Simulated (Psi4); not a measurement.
# SnH2F2 (SMILES [F][SnH2][F]): DLPNO-MP2/def2-SVP (density fitting, core potential, density fitting for correlation, pno convergence normal, sweep point 2), part 2 of 2

Psi4 1.11. Earlier steps stand in the parts before.

**3. The distorted shape, same level**

Contents of input.inp:

```
memory 1600 mb

molecule molecule1 {
  0 1
  F      0.63593441    -1.79188744     3.88241776
  Sn     1.52864104    -1.25690598     0.42875429
  F     -2.32663080     2.09891881    -1.34624089
  H      1.11989328    -4.04217331    -1.08850681
  H      4.27686974     0.37827404     0.41212470
  units au
  symmetry c1
}

set globals {
  basis           def2-SVP
  puream          true
  scf_type        df
  num_frozen_docc 6
  pno_convergence normal
}

energy('dlpno-mp2')
```

Launch:

```console
$ psi4 -n 1 input.inp input.out
```

input.out:

```text
Psi4 1.11 release

   => Loading Basis Set <=

    Name: DEF2-SVP
    Role: ORBITAL
    Keyword: BASIS

    !!!  WARNING: ECP capability is in beta. Please check occupations closely.  !!!

         ---------------------------------------------------------
                                   SCF
                              RHF Reference
                        1 Threads,   1525 MiB Core
         ---------------------------------------------------------

  ==> Geometry <==

    Molecular point group: c1
    Full point group: C1

    Geometry (in Bohr), charge = 0, multiplicity = 1:

       Center              X                  Y                   Z               Mass
    ------------   -----------------  -----------------  -----------------  -----------------
         F           -0.343374737508    -0.862859046152     3.263898980043    18.998403162730
         SN           0.549331892492    -0.327877586152    -0.189764489957   119.902201630000
         F           -3.305939947508     3.027947203848    -1.964759669957    18.998403162730
         H            0.140584132492    -3.113144916152    -1.707025589957     1.007825032230
         H            3.297560592492     1.307302433848    -0.206394079957     1.007825032230

  Running in c1 symmetry.

  Rotational constants: A =      0.29434  B =      0.10669  C =      0.08171 [cm^-1]
  Rotational constants: A =   8823.95444  B =   3198.45742  C =   2449.51854 [MHz]
  Nuclear repulsion =  122.577260793564051

  Charge       = 0
  Multiplicity = 1
  Electrons    = 42
  Nalpha       = 21
  Nbeta        = 21

  ==> Algorithm <==

  SCF Algorithm Type is DF.
  DIIS enabled.
  MOM disabled.
  Fractional occupation disabled.
  Guess Type is SAD.
  Energy threshold   = 1.00e-08
  Density threshold  = 1.00e-08
  Integral threshold = 1.00e-12

  ==> Primary Basis <==

  Basis Set: DEF2-SVP
    Blend: DEF2-SVP
    Number of shells: 28
    Number of basis functions: 64
    Number of Cartesian functions: 68
    Spherical Harmonics?: true
    Max angular momentum: 2

  Core potential: DEF2-SVP
    Number of shells: 4
    Number of ECP primitives: 18
    Number of ECP core electrons: 28
    Max angular momentum: 3

   => Loading Basis Set <=

    Name: (DEF2-SVP AUX)
    Role: JKFIT
    Keyword: DF_BASIS_SCF

  ==> Integral Setup <==

  DFHelper Memory: AOs need 0.014 GiB; user supplied 1.118 GiB.
  SCF_SUBTYPE=INCORE selected. In-core MEM_DF algorithm will be used.
  Using in-core AOs.

  ==> MemDFJK: Density-Fitted J/K Matrices <==

    J tasked:                   Yes
    K tasked:                   Yes
    wK tasked:                   No
    Memory [MiB]:              1144
    Algorithm:                 Core
    Schwarz Cutoff:           1E-12
    Mask sparsity (%):       5.0293
    Fitting Condition:        1E-10

   => Auxiliary Basis Set <=

  Basis Set: (DEF2-SVP AUX)
    Blend: DEF2-UNIVERSAL-JKFIT
    Number of shells: 108
    Number of basis functions: 408
    Number of Cartesian functions: 535
    Spherical Harmonics?: true
    Max angular momentum: 5

  Minimum eigenvalue in the overlap matrix is 3.6659919537E-02.
  Reciprocal condition number of the overlap matrix is 1.0133603646E-02.
    Using symmetric orthogonalization.

  ==> Pre-Iterations <==

  SCF Guess: Superposition of Atomic Densities via on-the-fly atomic UHF (no occupation information).

   -------------------------
    Irrep   Nso     Nmo
   -------------------------
     A         64      64
   -------------------------
    Total      64      64
   -------------------------

  ==> Iterations <==

                           Total Energy        Delta E     RMS |[F,P]|

   @DF-RHF iter SAD:  -410.61060458219958   -4.10611e+02   0.00000e+00
   @DF-RHF iter   1:  -412.97035521895089   -2.35975e+00   9.15976e-03 DIIS/ADIIS
   @DF-RHF iter   2:  -413.03175971312191   -6.14045e-02   8.20962e-03 DIIS/ADIIS
   @DF-RHF iter   3:  -413.11874139927647   -8.69817e-02   5.48952e-04 DIIS/ADIIS
   @DF-RHF iter   4:  -413.12000257169058   -1.26117e-03   4.20897e-04 DIIS/ADIIS
   @DF-RHF iter   5:  -413.12040730528611   -4.04734e-04   1.79056e-04 DIIS/ADIIS
   @DF-RHF iter   6:  -413.12057134549593   -1.64040e-04   4.09216e-05 DIIS
   @DF-RHF iter   7:  -413.12058151150268   -1.01660e-05   7.88157e-06 DIIS
   @DF-RHF iter   8:  -413.12058186337151   -3.51869e-07   2.20595e-06 DIIS
   @DF-RHF iter   9:  -413.12058188607637   -2.27049e-08   5.57512e-07 DIIS
   @DF-RHF iter  10:  -413.12058188820254   -2.12617e-09   1.07648e-07 DIIS
   @DF-RHF iter  11:  -413.12058188829121   -8.86757e-11   3.10701e-08 DIIS
   @DF-RHF iter  12:  -413.12058188830258   -1.13687e-11   1.63165e-08 DIIS
   @DF-RHF iter  13:  -413.12058188830736   -4.77485e-12   5.60416e-09 DIIS
  Energy and wave function converged.

  ==> Post-Iterations <==

    Orbital Energies [Eh]
    ---------------------

    Doubly Occupied:

       1A    -26.280700     2A    -26.109274     3A     -5.990679
       4A     -4.183305     5A     -4.180011     6A     -4.176748
       7A     -1.555532     8A     -1.448849     9A     -1.445798
      10A     -1.443575    11A     -1.440924    12A     -1.422438
      13A     -1.316375    14A     -0.747308    15A     -0.653508
      16A     -0.644730    17A     -0.613841    18A     -0.538784
      19A     -0.460159    20A     -0.459526    21A     -0.419260

    Virtual:

      22A     -0.022345    23A      0.057587    24A      0.075044
      25A      0.160181    26A      0.226404    27A      0.280526
      28A      0.349483    29A      0.379025    30A      0.436319
      31A      0.465821    32A      0.524055    33A      0.548167
      34A      0.594692    35A      0.845036    36A      0.859331
      37A      1.484745    38A      1.508477    39A      1.535624
      40A      1.573145    41A      1.595220    42A      1.622748
      43A      1.654018    44A      1.678363    45A      1.754327
      46A      1.780207    47A      1.798924    48A      1.971619
      49A      2.022323    50A      2.124374    51A      3.464115
      52A      3.464543    53A      3.475940    54A      3.485280
      55A      3.576363    56A      3.640883    57A      3.640965
      58A      3.646530    59A      3.646601    60A      3.647300
      61A     14.924419    62A     15.296716    63A     15.532077
      64A     52.253301

    Final Occupation by Irrep:
              A
    DOCC [    21 ]
    NA   [    21 ]
    NB   [    21 ]

  @DF-RHF Final Energy:  -413.12058188830736

   => Energetics <=

    Nuclear Repulsion Energy =            122.5772607935640508
    One-Electron Energy =                -900.3330414381035780
    Two-Electron Energy =                 364.6351987562321710
    Total Energy =                       -413.1205818883073562

Computation Completed

Properties will be evaluated at   0.000000,   0.000000,   0.000000 [a0]

Properties computed using the SCF density matrix

 Multipole Moments:

 ------------------------------------------------------------------------------------
     Multipole            Electronic (a.u.)      Nuclear  (a.u.)        Total (a.u.)
 ------------------------------------------------------------------------------------

 L = 1.  Multiply by 2.5417464519 to convert [e a0] to [Debye]
 Dipole X            :         19.8537049          -17.3203858            2.5333191
 Dipole Y            :        -12.2100841           10.4666440           -1.7434401
 Dipole Z            :         -5.7974823            5.6040153           -0.1934669
 Magnitude           :                                                    3.0813501

 ------------------------------------------------------------------------------------

	total time  =          1 seconds =       0.02 minutes

  //>>>>>>>>>>>>>>>>>>>>>>>>>>>>>>>>>>>//
  //             DLPNO-MP2             //
  //<<<<<<<<<<<<<<<<<<<<<<<<<<<<<<<<<<<//

   => Loading Basis Set <=

    Name: (DEF2-SVP AUX)
    Role: RIFIT
    Keyword: DF_BASIS_MP2

   --------------------------------------------
                     DLPNO-MP2
   --------------------------------------------

  DLPNO convergence set to NORMAL.

  Detailed DLPNO thresholds and cutoffs:
    T_CUT_DO     = 1.000e-02
    T_CUT_PNO    = 1.000e-08
    T_CUT_DO_IJ  = 1.000e-05
    T_CUT_PRE    = 1.000e-06
    T_CUT_DO_PRE = 3.000e-02
    T_CUT_MKN    = 1.000e-03
    T_CUT_CLMO   = 1.000e-04
    T_CUT_CPAO   = 1.000e-04
    S_CUT        = 1.000e-08
    F_CUT        = 1.000e-05

  ==> Boys Localizer <==

    Convergence =   1.000E-12
    Maxiter     =        1000

    Iteration                   Metric       Residual
    @Boys    0   1.2428065636432495E+02              -
    @Boys    1   1.4891433303111791E+02   1.982101E-01
    @Boys    2   1.5360836446201773E+02   3.152169E-02
    @Boys    3   1.5376302811086367E+02   1.006870E-03
    @Boys    4   1.5377079337519535E+02   5.050150E-05
    @Boys    5   1.5377252893576835E+02   1.128667E-05
    @Boys    6   1.5377312462555255E+02   3.873837E-06
    @Boys    7   1.5377330850651433E+02   1.195794E-06
    @Boys    8   1.5377346957308561E+02   1.047429E-06
    @Boys    9   1.5377351523680267E+02   2.969545E-07
    @Boys   10   1.5377353799854578E+02   1.480212E-07
    @Boys   11   1.5377355876675199E+02   1.350571E-07
    @Boys   12   1.5377357179750518E+02   8.473988E-08
    @Boys   13   1.5377358595078078E+02   9.203971E-08
    @Boys   14   1.5377359348035137E+02   4.896531E-08
    @Boys   15   1.5377360566287567E+02   7.922377E-08
    @Boys   16   1.5377361676471381E+02   7.219599E-08
    @Boys   17   1.5377362480771222E+02   5.230415E-08
    @Boys   18   1.5377363165405359E+02   4.452221E-08
    @Boys   19   1.5377363859499280E+02   4.513738E-08
    @Boys   20   1.5377364518095905E+02   4.282897E-08
    @Boys   21   1.5377365213690675E+02   4.523498E-08
    @Boys   22   1.5377365661882001E+02   2.914617E-08
    @Boys   23   1.5377366233604039E+02   3.717945E-08
    @Boys   24   1.5377366734877879E+02   3.259816E-08
    @Boys   25   1.5377367119878178E+02   2.503682E-08
    @Boys   26   1.5377367538703629E+02   2.723649E-08
    @Boys   27   1.5377367942469715E+02   2.625717E-08
    @Boys   28   1.5377368221731388E+02   1.816056E-08
    @Boys   29   1.5377368547739860E+02   2.120054E-08
    @Boys   30   1.5377368855829440E+02   2.003526E-08
    @Boys   31   1.5377369059218540E+02   1.322652E-08
    @Boys   32   1.5377369273824854E+02   1.395598E-08
    @Boys   33   1.5377369471016382E+02   1.282349E-08
    @Boys   34   1.5377369717342569E+02   1.601875E-08
    @Boys   35   1.5377369962018577E+02   1.591143E-08
    @Boys   36   1.5377370166655260E+02   1.330765E-08
    @Boys   37   1.5377370371512461E+02   1.332199E-08
    @Boys   38   1.5377370550382733E+02   1.163205E-08
    @Boys   39   1.5377370692635319E+02   9.250774E-09
    @Boys   40   1.5377370780032371E+02   5.683485E-09
    @Boys   41   1.5377370907031874E+02   8.258857E-09
    @Boys   42   1.5377371041718379E+02   8.758747E-09
    @Boys   43   1.5377371132211113E+02   5.884799E-09
    @Boys   44   1.5377371222508350E+02   5.872085E-09
    @Boys   45   1.5377371282543430E+02   3.904119E-09
    @Boys   46   1.5377371395133022E+02   7.321771E-09
    @Boys   47   1.5377371466963504E+02   4.671181E-09
    @Boys   48   1.5377371549899354E+02   5.393370E-09
    @Boys   49   1.5377371616993324E+02   4.363162E-09
    @Boys   50   1.5377371664921577E+02   3.116804E-09
    @Boys   51   1.5377371730291637E+02   4.251055E-09
    @Boys   52   1.5377371786361860E+02   3.646281E-09
    @Boys   53   1.5377371822988150E+02   2.381830E-09
    @Boys   54   1.5377371888620024E+02   4.268081E-09
    @Boys   55   1.5377371926128876E+02   2.439224E-09
    @Boys   56   1.5377371970741825E+02   2.901208E-09
    @Boys   57   1.5377371999876169E+02   1.894624E-09
    @Boys   58   1.5377372032062462E+02   2.093094E-09
    @Boys   59   1.5377372062588000E+02   1.985095E-09
    @Boys   60   1.5377372084431630E+02   1.420505E-09
    @Boys   61   1.5377372115001941E+02   1.988006E-09
    @Boys   62   1.5377372143507398E+02   1.853727E-09
    @Boys   63   1.5377372168983766E+02   1.656744E-09
    @Boys   64   1.5377372185970788E+02   1.104677E-09
    @Boys   65   1.5377372202441319E+02   1.071089E-09
    @Boys   66   1.5377372223552521E+02   1.372875E-09
    @Boys   67   1.5377372242709214E+02   1.245772E-09
    @Boys   68   1.5377372257329958E+02   9.507960E-10
    @Boys   69   1.5377372268322350E+02   7.148420E-10
    @Boys   70   1.5377372282027360E+02   8.912453E-10
    @Boys   71   1.5377372290995282E+02   5.831895E-10
    @Boys   72   1.5377372302129189E+02   7.240448E-10
    @Boys   73   1.5377372315654998E+02   8.795917E-10
    @Boys   74   1.5377372325167298E+02   6.185907E-10
    @Boys   75   1.5377372334620503E+02   6.147478E-10
    @Boys   76   1.5377372341288583E+02   4.336293E-10
    @Boys   77   1.5377372349820126E+02   5.548115E-10
    @Boys   78   1.5377372357589610E+02   5.052543E-10
    @Boys   79   1.5377372363816977E+02   4.049695E-10
    @Boys   80   1.5377372369465201E+02   3.673075E-10
    @Boys   81   1.5377372376384952E+02   4.499957E-10
    @Boys   82   1.5377372381063438E+02   3.042448E-10
    @Boys   83   1.5377372386099006E+02   3.274661E-10
    @Boys   84   1.5377372391282245E+02   3.370692E-10
    @Boys   85   1.5377372397492121E+02   4.038321E-10
    @Boys   86   1.5377372401643265E+02   2.699515E-10
    @Boys   87   1.5377372405501418E+02   2.508981E-10
    @Boys   88   1.5377372408652150E+02   2.048940E-10
    @Boys   89   1.5377372411151993E+02   1.625663E-10
    @Boys   90   1.5377372413906141E+02   1.791040E-10
    @Boys   91   1.5377372416540311E+02   1.713017E-10
    @Boys   92   1.5377372419146366E+02   1.694733E-10
    @Boys   93   1.5377372421287586E+02   1.392449E-10
    @Boys   94   1.5377372424317488E+02   1.970364E-10
    @Boys   95   1.5377372426640039E+02   1.510369E-10
    @Boys   96   1.5377372428618793E+02   1.286796E-10
    @Boys   97   1.5377372430517519E+02   1.234754E-10
    @Boys   98   1.5377372432245718E+02   1.123859E-10
    @Boys   99   1.5377372434006276E+02   1.144901E-10
    @Boys  100   1.5377372435393607E+02   9.021904E-11
    @Boys  101   1.5377372436524257E+02   7.352685E-11
    @Boys  102   1.5377372438102691E+02   1.026465E-10
    @Boys  103   1.5377372439535944E+02   9.320531E-11
    @Boys  104   1.5377372440556553E+02   6.637086E-11
    @Boys  105   1.5377372441824451E+02   8.245220E-11
    @Boys  106   1.5377372442624039E+02   5.199770E-11
    @Boys  107   1.5377372443477554E+02   5.550463E-11
    @Boys  108   1.5377372444512324E+02   6.729167E-11
    @Boys  109   1.5377372445327521E+02   5.301277E-11
    @Boys  110   1.5377372446112850E+02   5.107041E-11
    @Boys  111   1.5377372446840525E+02   4.732118E-11
    @Boys  112   1.5377372447389078E+02   3.567275E-11
    @Boys  113   1.5377372447933055E+02   3.537518E-11
    @Boys  114   1.5377372448546382E+02   3.988499E-11
    @Boys  115   1.5377372448978502E+02   2.810108E-11
    @Boys  116   1.5377372449492057E+02   3.339678E-11
    @Boys  117   1.5377372450060767E+02   3.698355E-11
    @Boys  118   1.5377372450534108E+02   3.078165E-11
    @Boys  119   1.5377372450935511E+02   2.610346E-11
    @Boys  120   1.5377372451231864E+02   1.927203E-11
    @Boys  121   1.5377372451643950E+02   2.679823E-11
    @Boys  122   1.5377372452087809E+02   2.886442E-11
    @Boys  123   1.5377372452426479E+02   2.202393E-11
    @Boys  124   1.5377372452751396E+02   2.112955E-11
    @Boys  125   1.5377372452978557E+02   1.477239E-11
    @Boys  126   1.5377372453268495E+02   1.885487E-11
    @Boys  127   1.5377372453558729E+02   1.887409E-11
    @Boys  128   1.5377372453860903E+02   1.965056E-11
    @Boys  129   1.5377372454031359E+02   1.108488E-11
    @Boys  130   1.5377372454178155E+02   9.546188E-12
    @Boys  131   1.5377372454388498E+02   1.367876E-11
    @Boys  132   1.5377372454572335E+02   1.195505E-11
    @Boys  133   1.5377372454738872E+02   1.083000E-11
    @Boys  134   1.5377372454875558E+02   8.888754E-12
    @Boys  135   1.5377372455020495E+02   9.425310E-12
    @Boys  136   1.5377372455117819E+02   6.329070E-12
    @Boys  137   1.5377372455263580E+02   9.478910E-12
    @Boys  138   1.5377372455369604E+02   6.894828E-12
    @Boys  139   1.5377372455487273E+02   7.652069E-12
    @Boys  140   1.5377372455579817E+02   6.018189E-12
    @Boys  141   1.5377372455696906E+02   7.614364E-12
    @Boys  142   1.5377372455772371E+02   4.907556E-12
    @Boys  143   1.5377372455860083E+02   5.703981E-12
    @Boys  144   1.5377372455921011E+02   3.962161E-12
    @Boys  145   1.5377372456010471E+02   5.817650E-12
    @Boys  146   1.5377372456068451E+02   3.770494E-12
    @Boys  147   1.5377372456118709E+02   3.268316E-12
    @Boys  148   1.5377372456180288E+02   4.004486E-12
    @Boys  149   1.5377372456232874E+02   3.419690E-12
    @Boys  150   1.5377372456274378E+02   2.699045E-12
    @Boys  151   1.5377372456326060E+02   3.360915E-12
    @Boys  152   1.5377372456362713E+02   2.383544E-12
    @Boys  153   1.5377372456408256E+02   2.961686E-12
    @Boys  154   1.5377372456442896E+02   2.252685E-12
    @Boys  155   1.5377372456483116E+02   2.615503E-12
    @Boys  156   1.5377372456516687E+02   2.183190E-12
    @Boys  157   1.5377372456543270E+02   1.728697E-12
    @Boys  158   1.5377372456574918E+02   2.058061E-12
    @Boys  159   1.5377372456601489E+02   1.727958E-12
    @Boys  160   1.5377372456624929E+02   1.524278E-12
    @Boys  161   1.5377372456648774E+02   1.550708E-12
    @Boys  162   1.5377372456675380E+02   1.730176E-12
    @Boys  163   1.5377372456693647E+02   1.187890E-12
    @Boys  164   1.5377372456713215E+02   1.272542E-12
    @Boys  165   1.5377372456730518E+02   1.125234E-12
    @Boys  166   1.5377372456752454E+02   1.426503E-12
    @Boys  167   1.5377372456767625E+02   9.866125E-13

    Boys Localizer converged.

  ==> Forming Local MO Domains <==

    Auxiliary BFs per Local MO:
      Average =  168 AUX BFs (2 atoms)
      Min     =  114 AUX BFs (1 atoms)
      Max     =  238 AUX BFs (5 atoms)

    Projected AOs per Local MO:
      Average =   64 PAOs (5 atoms)
      Min     =   64 PAOs (5 atoms)
      Max     =   64 PAOs (5 atoms)

    Local MOs per Local MO:
      Average =   15 LMOs
      Min     =   15 LMOs
      Max     =   15 LMOs

    Screened 0 of 225 LMO pairs (0.00 %)
             0 pairs met overlap criteria
             15 pairs met energy criteria

    Screened LMO pair energy =  0.000000000000

  ==> Merging LMO Domains into LMO Pair Domains <==

    Auxiliary BFs per Local MO pair:
      Average =  197 AUX BFs (3 atoms)
      Min     =  114 AUX BFs (1 atoms)
      Max     =  238 AUX BFs (5 atoms)

    Local MOs per Local MO pair:
      Average =   15 LMOs
      Min     =   15 LMOs
      Max     =   15 LMOs

    Projected AOs per Local MO pair:
      Average =   64 PAOs (5 atoms)
      Min     =   64 PAOs (5 atoms)
      Max     =   64 PAOs (5 atoms)

    Coefficient sparsity in AO -> LMO transform:   0.00 %
    Coefficient sparsity in AO -> PAO transform:   0.00 %
    Coefficient sparsity in combined transforms:   0.00 %

    Storing transformed LMO/PAO integrals in sparse format.
    Required memory: 0.002 GiB (0.00 % reduction from dense format)

  ==> Transforming 3-Index Integrals to LMO/PAO basis <==

  ==> Forming Pair Natural Orbitals <==

    Natural Orbitals per Local MO pair:
      Avg:  27 NOs
      Min:  12 NOs
      Max:  40 NOs

    PNO truncation energy = -0.000011593603

  ==> Local MP2 <==

    E_CONVERGENCE = 1.00e-06
    R_CONVERGENCE = 1.00e-06

                     Corr. Energy    Delta E     Max R
  @LMP2 iter   0:  -0.494831411366 -4.948e-01  1.476e-03
  @LMP2 iter   1:  -0.501698141081 -6.867e-03  6.326e-04
  @LMP2 iter   2:  -0.502253550964 -5.554e-04  3.130e-04
  @LMP2 iter   3:  -0.502450187194 -1.966e-04  9.619e-05
  @LMP2 iter   4:  -0.502463833746 -1.365e-05  1.619e-05
  @LMP2 iter   5:  -0.502464673004 -8.393e-07  5.831e-06
  @LMP2 iter   6:  -0.502464741510 -6.851e-08  8.731e-07

  Total DLPNO-MP2 Correlation Energy:  -0.502476335113
    MP2 Correlation Energy:            -0.502464741510
    LMO Truncation Correction:          0.000000000000
    PNO Truncation Correction:         -0.000011593603

	total time  =          1 seconds =       0.02 minutes

    Psi4 run time: 0:00:02.42
```

It took 3.9 s on 1 thread of Intel Xeon Platinum 8375C at 2.90GHz (Ice Lake), shared host; peak memory 0.24 GiB.

**4. Outcome**

The summary covers parts 1 to 2.

Level: DLPNO-MP2/def2-SVP (density fitting, core potential, density fitting for correlation, pno convergence normal, sweep point 2), 6 core orbitals frozen.

| quantity | value |
| --- | --- |
| first shape: total energy | -413.74594 Eh |
| first shape: HOMO energy (Hartree–Fock orbitals) | -13.36 eV |
| first shape: LUMO energy (Hartree–Fock orbitals) | 2.53 eV |
| first shape: HOMO–LUMO gap (Hartree–Fock orbitals) | 15.89 eV |
| first shape: correlation energy (6 core orbitals frozen) | -489.7 mEh |
| distorted shape: total energy | -413.62306 Eh |
| distorted shape: HOMO energy (Hartree–Fock orbitals) | -11.41 eV |
| distorted shape: LUMO energy (Hartree–Fock orbitals) | -0.61 eV |
| distorted shape: HOMO–LUMO gap (Hartree–Fock orbitals) | 10.80 eV |
| distorted shape: correlation energy (6 core orbitals frozen) | -502.5 mEh |
| energy change with the Sn2–F3 bond stretched from 1.909 to 2.863 Å | 3.344 eV |

What this shows: With the Sn2–F3 bond stretched from 1.909 to 2.863 Å the energy rises by 3.34 eV (323 kJ/mol). The first shape isn't relaxed at this level, so the change isn't measured from a minimum.
